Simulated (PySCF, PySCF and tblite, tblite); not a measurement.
# methyl cyclobutanecarboxylate (C₆H₁₀O₂): a path driven as rotation about a bond, and NMR exchange, part 2 of 2

PySCF and tblite. Atoms count from 0.

### 10 The path in numbers

What the job is given:

```
{"job": {"smiles": "COC(=O)C1CCC1", "charge": 0, "mult": 1, "motion": "rotation", "what": "ester", "atoms": [2, 1], "drives": [{"terms": [["t", [3, 2, 1, 0], 0.5], ["t", [4, 2, 1, 0], 0.5]], "by": 180, "n": 12}], "study": "path", "level": {"kind": "nmr", "xc": "PBE0", "basis": "pcSseg-1"}, "fields": [90, 200, 300], "first": 4, "seed": 278, "kind": "path"}, "charge": 0, "multiplicity": 1}
C      3.183087    -0.056306    -0.472574
O      1.825846    -0.402464    -0.712829
C      0.920579     0.142771     0.112739
O      1.208893     0.885922     1.014244
C     -0.473284    -0.295650    -0.238782
C     -1.506271     0.842340    -0.383599
C     -2.463409     0.083282     0.544703
C     -1.307562    -0.845945     0.937804
H      3.480564    -0.366878     0.531035
H      3.318795     1.023531    -0.560076
H      3.769230    -0.578147    -1.224433
H     -0.436484    -0.963946    -1.098108
H     -1.855425     1.035863    -1.395153
H     -1.141186     1.766676     0.059215
H     -3.253285    -0.433397     0.003482
H     -2.905841     0.662506     1.351319
H     -0.864932    -0.579377     1.895320
H     -1.508075    -1.914462     0.913588
```

The program printed:

```text
stationary points (kcal/mol above the start)
  n  kind          group   xTB      DFT    lowest mode
  0  minimum      Cs       0.00     0.00      -5.0
  1  saddle       C1      14.39    14.02    -134.7
  2  minimum      C1       6.36     7.81      61.3

GFN2-xTB energies: T/K, barrier G, reaction G (kcal/mol), k forward, k back (1/s)
 150.00    14.10     6.91   1.77e-08        104
 200.00    14.23     7.07    0.00232   6.12e+04
 250.00    14.38     7.22       2.81   2.86e+06
 298.15    14.53     7.36        280   3.45e+07
 350.00    14.69     7.50   9.75e+03   2.35e+08
 400.00    14.86     7.63   1.26e+05   9.37e+08
 500.00    15.22     7.89   4.63e+06   6.51e+09

PBE0/pcSseg-1 + D3(BJ) energies: T/K, barrier G, reaction G (kcal/mol), k forward, k back (1/s)
 150.00    13.74     8.36   6.06e-08   4.59e+04
 200.00    13.87     8.52    0.00585   5.91e+06
 250.00    14.01     8.67       5.88   1.11e+08
 298.15    14.16     8.81        520    7.4e+08
 350.00    14.33     8.95   1.65e+04    3.2e+09
 400.00    14.50     9.08      2e+05    9.2e+09
 500.00    14.85     9.34    6.7e+06   4.05e+10
```

Barriers by level (kcal/mol; entropies in cal/(mol K)). Zero-point and thermal terms come from xTB in every row. ΔG‡ leaves symmetry out; the rate counts equivalent paths (a factor of 2); effective ΔG‡, where given, is the barrier that would give that rate by Eyring's equation alone:

```tsv
level	ΔE‡	with zero-point	ΔH‡	ΔS‡	ΔG‡ (298 K)	ΔE of reaction	k at 298 K (1/s)	effective ΔG‡
GFN2-xTB	14.39	13.82	13.40	-3.8	14.53	6.36	2.8e+02	14.12
PBE0/pcSseg-1 + D3(BJ)	14.02	13.45	13.04	-3.8	14.16	7.81	5.2e+02	13.75
```

Sites that the driver pairs across this motion, and where their lines would merge (no couplings; faster rotations or exchange between molecules can average them sooner):

```tsv
nucleus	sites: shielding (ppm)	proton frequency (MHz)	spread (Hz)	coalescence (K)	lines at 298 K
¹⁷O	O3: -79.0; O3 (end): -119.0	300	1629	not given	–
¹⁷O	O1: 140.1; O1 (end): 153.1	300	528	not given	–
¹³C	C2: 1.5; C2 (end): 7.1	300	416	not given	–
¹H	H13, H16: 29.30; H13 (end): 28.48; H16 (end): 29.69	300	362	not given	–
¹³C	C4: 148.2; C4 (end): 152.5	300	326	not given	–
¹³C	C5, C7: 161.1; C5 (end): 164.7; C7 (end): 161.2	300	272	not given	–
¹H	H12, H17: 29.61; H12 (end): 29.65; H17 (end): 29.36	300	87	not given	–
¹³C	C6: 168.8; C6 (end): 169.9	300	85	not given	–
```

A dash: the driver gave no coalescence for this row (it judged the minor form too scarce).

Rows that set an atom against itself at the end compare its shielding in the two forms.

Lines of quadrupolar nuclei are broad, so their coalescence could hardly be seen.

### 11 Shieldings, start: PBE0/6-311G**

What the job is given:

```
{"job": {"kind": "nmr", "xc": "PBE0", "basis": "6-311G**", "pop": false}, "charge": 0, "multiplicity": 1}
C      3.183087    -0.056306    -0.472574
O      1.825846    -0.402464    -0.712829
C      0.920579     0.142771     0.112739
O      1.208893     0.885922     1.014244
C     -0.473284    -0.295650    -0.238782
C     -1.506271     0.842340    -0.383599
C     -2.463409     0.083282     0.544703
C     -1.307562    -0.845945     0.937804
H      3.480564    -0.366878     0.531035
H      3.318795     1.023531    -0.560076
H      3.769230    -0.578147    -1.224433
H     -0.436484    -0.963946    -1.098108
H     -1.855425     1.035863    -1.395153
H     -1.141186     1.766676     0.059215
H     -3.253285    -0.433397     0.003482
H     -2.905841     0.662506     1.351319
H     -0.864932    -0.579377     1.895320
H     -1.508075    -1.914462     0.913588
```

The program printed:

```text
coarse grid: 14888 points
cycle   1  E = -384.5897088736  dE =  1.252e+00  |g| = 8.988e-01  |ddm| = 3.332e+00
cycle   2  E = -384.2762138083  dE =  3.135e-01  |g| = 1.592e+00  |ddm| = 1.773e+00
cycle   3  E = -384.7288857475  dE = -4.527e-01  |g| = 2.680e-01  |ddm| = 1.268e+00
cycle   4  E = -384.7416243435  dE = -1.274e-02  |g| = 8.953e-02  |ddm| = 2.243e-01
cycle   5  E = -384.7428831784  dE = -1.259e-03  |g| = 2.204e-02  |ddm| = 5.499e-02
cycle   6  E = -384.7429823854  dE = -9.921e-05  |g| = 6.647e-03  |ddm| = 2.049e-02
cycle   7  E = -384.7429917525  dE = -9.367e-06  |g| = 1.372e-03  |ddm| = 5.648e-03
final grid: 143384 points
cycle   8  E = -384.7467106783  dE = -4.296e-05  |g| = 1.461e-02  |ddm| = 3.968e-02
cycle   9  E = -384.7466591506  dE =  5.153e-05  |g| = 2.198e-02  |ddm| = 2.357e-02
cycle  10  E = -384.7467504897  dE = -9.134e-05  |g| = 2.351e-03  |ddm| = 1.502e-02
cycle  11  E = -384.7467514436  dE = -9.539e-07  |g| = 5.963e-04  |ddm| = 1.697e-03
cycle  12  E = -384.7467514968  dE = -5.322e-08  |g| = 2.543e-04  |ddm| = 4.941e-04
cycle  13  E = -384.7467515096  dE = -1.279e-08  |g| = 4.213e-05  |ddm| = 1.809e-04
cycle  14  E = -384.7467515099  dE = -3.453e-10  |g| = 1.038e-05  |ddm| = 3.848e-05
converged SCF energy = -384.7467515099

GIAO shielding tensors (ppm)
atom      isotropic    diamagn.    paramagn.     s11        s22        s33       span
  0 C      137.428     241.189    -103.761    108.445    121.475    182.363     73.918
  1 O      146.417     393.979    -247.562    -27.901    221.649    245.501    273.403
  2 C        7.991     254.144    -246.154    -91.202     43.634     71.540    162.742
  3 O      -70.818     399.805    -470.624   -324.233   -227.861    339.640    663.873
  4 C      151.370     245.324     -93.954    134.890    149.530    169.690     34.800
  5 C      164.462     245.770     -81.308    153.579    157.502    182.306     28.727
  6 C      172.002     250.001     -77.998    160.700    171.268    184.039     23.339
  7 C      164.424     245.950     -81.526    153.555    157.419    182.298     28.743
  8 H       28.212      28.288      -0.075     24.517     26.206     33.914      9.396
  9 H       28.207      28.346      -0.138     24.516     26.203     33.903      9.388
 10 H       28.479      28.037       0.441     24.751     26.883     33.802      9.051
 11 H       28.830      32.815      -3.985     24.801     28.938     32.752      7.951
 12 H       29.921      30.775      -0.854     26.481     27.389     35.893      9.412
 13 H       29.591      31.000      -1.409     26.942     28.823     33.006      6.064
 14 H       30.013      30.807      -0.794     27.396     27.407     35.236      7.840
 15 H       30.129      30.042       0.087     26.482     27.389     36.515     10.032
 16 H       29.596      30.972      -1.377     26.945     28.831     33.011      6.066
 17 H       29.918      30.740      -0.821     26.477     27.393     35.885      9.408
```

Wall time 17 s (1 thread of AMD EPYC 9R45, shared host); peak memory 0.86 GiB.

Key values: HOMO -7.79 eV, LUMO 0.36 eV; dipole 1.59 D.

### 12 Single-point energy, saddle of leg 1: PBE0/6-311G**

What the job is given:

```
{"job": {"kind": "sp", "xc": "PBE0", "basis": "6-311G**", "pop": false}, "charge": 0, "multiplicity": 1}
C      2.864489    -0.057978    -0.729053
O      1.871863     0.889183    -0.390491
C      0.941015     0.481708     0.546351
O      1.050306     0.784422     1.697374
C     -0.232418    -0.241410    -0.048243
C     -1.322857     0.728530    -0.573710
C     -2.371175    -0.013356     0.267334
C     -1.252120    -0.817833     0.945297
H      3.464673    -0.324293     0.146682
H      3.496600     0.424776    -1.471479
H      2.426948    -0.966809    -1.156921
H      0.101743    -0.942025    -0.813695
H     -1.470505     0.711195    -1.650772
H     -1.157682     1.755386    -0.255128
H     -3.039865    -0.628517    -0.331060
H     -2.964746     0.612105     0.929201
H     -1.042750    -0.495653     1.963166
H     -1.363518    -1.899430     0.925147
```

The program printed:

```text
coarse grid: 14888 points
cycle   1  E = -384.5514514726  dE =  1.243e+00  |g| = 9.378e-01  |ddm| = 3.350e+00
cycle   2  E = -384.1831392439  dE =  3.683e-01  |g| = 1.705e+00  |ddm| = 2.023e+00
cycle   3  E = -384.7076769260  dE = -5.245e-01  |g| = 2.475e-01  |ddm| = 1.447e+00
cycle   4  E = -384.7186562887  dE = -1.098e-02  |g| = 9.292e-02  |ddm| = 2.395e-01
cycle   5  E = -384.7200569223  dE = -1.401e-03  |g| = 2.138e-02  |ddm| = 6.633e-02
cycle   6  E = -384.7201474543  dE = -9.053e-05  |g| = 6.803e-03  |ddm| = 1.956e-02
cycle   7  E = -384.7201566899  dE = -9.236e-06  |g| = 1.521e-03  |ddm| = 5.606e-03
final grid: 143384 points
cycle   8  E = -384.7243345235  dE = -3.638e-05  |g| = 1.546e-02  |ddm| = 3.912e-02
cycle   9  E = -384.7242571709  dE =  7.735e-05  |g| = 2.540e-02  |ddm| = 2.669e-02
cycle  10  E = -384.7243783626  dE = -1.212e-04  |g| = 3.307e-03  |ddm| = 1.821e-02
cycle  11  E = -384.7243803395  dE = -1.977e-06  |g| = 5.174e-04  |ddm| = 2.266e-03
cycle  12  E = -384.7243803796  dE = -4.017e-08  |g| = 2.249e-04  |ddm| = 5.428e-04
cycle  13  E = -384.7243803898  dE = -1.020e-08  |g| = 3.780e-05  |ddm| = 1.798e-04
cycle  14  E = -384.7243803901  dE = -2.792e-10  |g| = 1.093e-05  |ddm| = 3.737e-05
converged SCF energy = -384.7243803901
```

Wall time 8.7 s (1 thread of AMD EPYC 9R45, shared host); peak memory 0.68 GiB.

Key values: HOMO -7.77 eV, LUMO -0.17 eV; dipole 3.04 D.

### 13 Shieldings, end: PBE0/6-311G**

What the job is given:

```
{"job": {"kind": "nmr", "xc": "PBE0", "basis": "6-311G**", "pop": false}, "charge": 0, "multiplicity": 1}
C      2.515615    -0.546930    -0.199260
O      2.152658     0.752197     0.218857
C      0.882719     1.195027     0.158652
O      0.649091     2.315765     0.520684
C     -0.180047     0.240265    -0.337784
C     -1.599085     0.829862    -0.379953
C     -2.105281    -0.317514     0.506581
C     -0.660086    -0.796977     0.706697
H      1.954988    -1.316239     0.334781
H      3.574582    -0.642058     0.036076
H      2.376698    -0.672642    -1.276484
H      0.133288    -0.211983    -1.279995
H     -2.045638     0.897614    -1.368954
H     -1.640017     1.805463     0.099493
H     -2.723941    -1.035921    -0.027121
H     -2.622224    -0.013044     1.413076
H     -0.276763    -0.601298     1.706965
H     -0.473881    -1.838774     0.449720
```

The program printed:

```text
coarse grid: 14888 points
cycle   1  E = -384.5588846068  dE =  1.275e+00  |g| = 9.370e-01  |ddm| = 3.366e+00
cycle   2  E = -384.1503350653  dE =  4.085e-01  |g| = 1.751e+00  |ddm| = 2.242e+00
cycle   3  E = -384.7127938640  dE = -5.625e-01  |g| = 2.781e-01  |ddm| = 1.684e+00
cycle   4  E = -384.7266276921  dE = -1.383e-02  |g| = 9.824e-02  |ddm| = 2.498e-01
cycle   5  E = -384.7281356429  dE = -1.508e-03  |g| = 2.550e-02  |ddm| = 6.691e-02
cycle   6  E = -384.7282704517  dE = -1.348e-04  |g| = 7.229e-03  |ddm| = 2.268e-02
cycle   7  E = -384.7282808221  dE = -1.037e-05  |g| = 1.662e-03  |ddm| = 5.933e-03
cycle   8  E = -384.7282813917  dE = -5.696e-07  |g| = 4.319e-04  |ddm| = 1.915e-03
final grid: 143384 points
cycle   9  E = -384.7332888313  dE = -6.993e-05  |g| = 1.403e-02  |ddm| = 4.701e-02
cycle  10  E = -384.7332358228  dE =  5.301e-05  |g| = 2.171e-02  |ddm| = 2.398e-02
cycle  11  E = -384.7333258460  dE = -9.002e-05  |g| = 2.797e-03  |ddm| = 1.621e-02
cycle  12  E = -384.7333272258  dE = -1.380e-06  |g| = 6.811e-04  |ddm| = 2.216e-03
cycle  13  E = -384.7333272969  dE = -7.113e-08  |g| = 2.766e-04  |ddm| = 6.233e-04
cycle  14  E = -384.7333273118  dE = -1.486e-08  |g| = 5.318e-05  |ddm| = 2.127e-04
cycle  15  E = -384.7333273124  dE = -5.554e-10  |g| = 1.477e-05  |ddm| = 5.121e-05
converged SCF energy = -384.7333273124

GIAO shielding tensors (ppm)
atom      isotropic    diamagn.    paramagn.     s11        s22        s33       span
  0 C      136.681     248.033    -111.352    112.690    113.561    183.792     71.102
  1 O      158.508     390.766    -232.259    -51.129    248.459    278.193    329.322
  2 C       13.430     250.973    -237.543    -82.682     54.830     68.141    150.823
  3 O     -109.813     396.879    -506.692   -411.357   -224.446    306.365    717.722
  4 C      155.537     251.402     -95.865    140.142    159.079    167.389     27.247
  5 C      168.053     246.008     -77.955    154.592    163.502    186.066     31.474
  6 C      173.141     247.741     -74.601    162.422    170.098    186.902     24.479
  7 C      164.479     245.877     -81.399    149.201    159.158    185.077     35.876
  8 H       28.490      31.302      -2.812     24.397     29.107     31.965      7.568
  9 H       28.086      28.421      -0.334     24.062     26.488     33.708      9.646
 10 H       28.331      30.459      -2.128     25.183     26.661     33.148      7.964
 11 H       28.910      33.604      -4.693     25.060     29.155     32.516      7.457
 12 H       30.014      30.670      -0.656     26.756     27.107     36.179      9.423
 13 H       28.858      31.175      -2.317     25.619     27.885     33.069      7.450
 14 H       29.956      30.563      -0.607     26.912     27.639     35.317      8.405
 15 H       30.074      30.092      -0.017     26.737     27.113     36.374      9.637
 16 H       29.974      31.333      -1.359     26.533     29.430     33.958      7.425
 17 H       29.628      31.308      -1.680     25.829     28.563     34.492      8.664
```

Run time: 18 s. Hardware: 1 thread of AMD EPYC 9R45, shared host; peak memory 0.86 GiB.

In short: HOMO -7.59 eV, LUMO 0.39 eV; dipole 4.32 D.

### 14 Second level: PBE0/6-311G** + D3(BJ)

Changed since step 10:

```diff
@@ -1,2 +1,2 @@
-{"job": {"smiles": "COC(=O)C1CCC1", "charge": 0, "mult": 1, "motion": "rotation", "what": "ester", "atoms": [2, 1], "drives": [{"terms": [["t", [3, 2, 1, 0], 0.5], ["t", [4, 2, 1, 0], 0.5]], "by": 180, "n": 12}], "study": "path", "level": {"kind": "nmr", "xc": "PBE0", "basis": "pcSseg-1"}, "fields": [90, 200, 300], "first": 4, "seed": 278, "kind": "path"}, "charge": 0, "multiplicity": 1}
+{"job": {"smiles": "COC(=O)C1CCC1", "charge": 0, "mult": 1, "motion": "rotation", "what": "ester", "atoms": [2, 1], "drives": [{"terms": [["t", [3, 2, 1, 0], 0.5], ["t", [4, 2, 1, 0], 0.5]], "by": 180, "n": 12}], "study": "path", "level": {"kind": "nmr", "xc": "PBE0", "basis": "6-311G**", "wide": true}, "fields": [90, 200, 300], "first": 4, "seed": 278, "kind": "pathvar"}, "charge": 0, "multiplicity": 1}
 C      3.183087    -0.056306    -0.472574
```

The program printed:

```text
stationary points (kcal/mol above the start)
  n  kind          group   xTB      DFT    lowest mode
  0  minimum      Cs       0.00     0.00      -5.0
  1  saddle       C1      14.39    13.84    -134.7
  2  minimum      C1       6.36     7.85      61.3

GFN2-xTB energies: T/K, barrier G, reaction G (kcal/mol), k forward, k back (1/s)
 150.00    14.10     6.91   1.77e-08        104
 200.00    14.23     7.07    0.00232   6.12e+04
 250.00    14.38     7.22       2.81   2.86e+06
 298.15    14.53     7.36        280   3.45e+07
 350.00    14.69     7.50   9.75e+03   2.35e+08
 400.00    14.86     7.63   1.26e+05   9.37e+08
 500.00    15.22     7.89   4.63e+06   6.51e+09

PBE0/pcSseg-1 + D3(BJ) energies: T/K, barrier G, reaction G (kcal/mol), k forward, k back (1/s)
 150.00    13.74     8.36   6.06e-08   4.59e+04
 200.00    13.87     8.52    0.00585   5.91e+06
 250.00    14.01     8.67       5.88   1.11e+08
 298.15    14.16     8.81        520    7.4e+08
 350.00    14.33     8.95   1.65e+04    3.2e+09
 400.00    14.50     9.08      2e+05    9.2e+09
 500.00    14.85     9.34    6.7e+06   4.05e+10

PBE0/6-311G** + D3(BJ) energies: T/K, barrier G, reaction G (kcal/mol), k forward, k back (1/s)
 150.00    13.55     8.40   1.13e-07   9.83e+04
 200.00    13.68     8.56    0.00935   1.05e+07
 250.00    13.82     8.71       8.56   1.75e+08
 298.15    13.97     8.85        712   1.08e+09
 350.00    14.14     8.99   2.16e+04   4.44e+09
 400.00    14.31     9.12   2.53e+05   1.22e+10
 500.00    14.67     9.38   8.09e+06   5.09e+10
```

Barriers by level (kcal/mol; entropies in cal/(mol K)). Zero-point and thermal terms come from xTB in every row. ΔG‡ leaves symmetry out; the rate counts equivalent paths (a factor of 2); effective ΔG‡, where given, is the barrier that would give that rate by Eyring's equation alone:

```tsv
level	ΔE‡	with zero-point	ΔH‡	ΔS‡	ΔG‡ (298 K)	ΔE of reaction	k at 298 K (1/s)	effective ΔG‡
GFN2-xTB	14.39	13.82	13.40	-3.8	14.53	6.36	2.8e+02	14.12
PBE0/pcSseg-1 + D3(BJ)	14.02	13.45	13.04	-3.8	14.16	7.81	5.2e+02	13.75
PBE0/6-311G** + D3(BJ)	13.83	13.26	12.85	-3.8	13.97	7.85	7.1e+02	13.56
```

### 15 What came out

The summary covers parts 1 to 2.

```
                        quantity                               value
barrier (PBE0/pcSseg-1 + D3(BJ))  ΔE‡ 14.0, ΔG‡(298 K) 14.2 kcal/mol
              barrier (GFN2-xTB)                   ΔE‡ 14.4 kcal/mol
                   rate at 298 K                         5.2e+02 s⁻¹
                 end of the path         7.8 kcal/mol from the start
```

What this shows: DFT puts the top 14.0 kcal/mol above the start (xTB: 14.4); the rate from the DFT barrier is 5.2e+02 s⁻¹ at 298 K. An error of 1.4 kcal/mol changes that rate tenfold. It was not proven that each saddle links the two ends. PBE0/6-311G** + D3(BJ) moves the barrier from 14.0 to 13.8 kcal/mol.
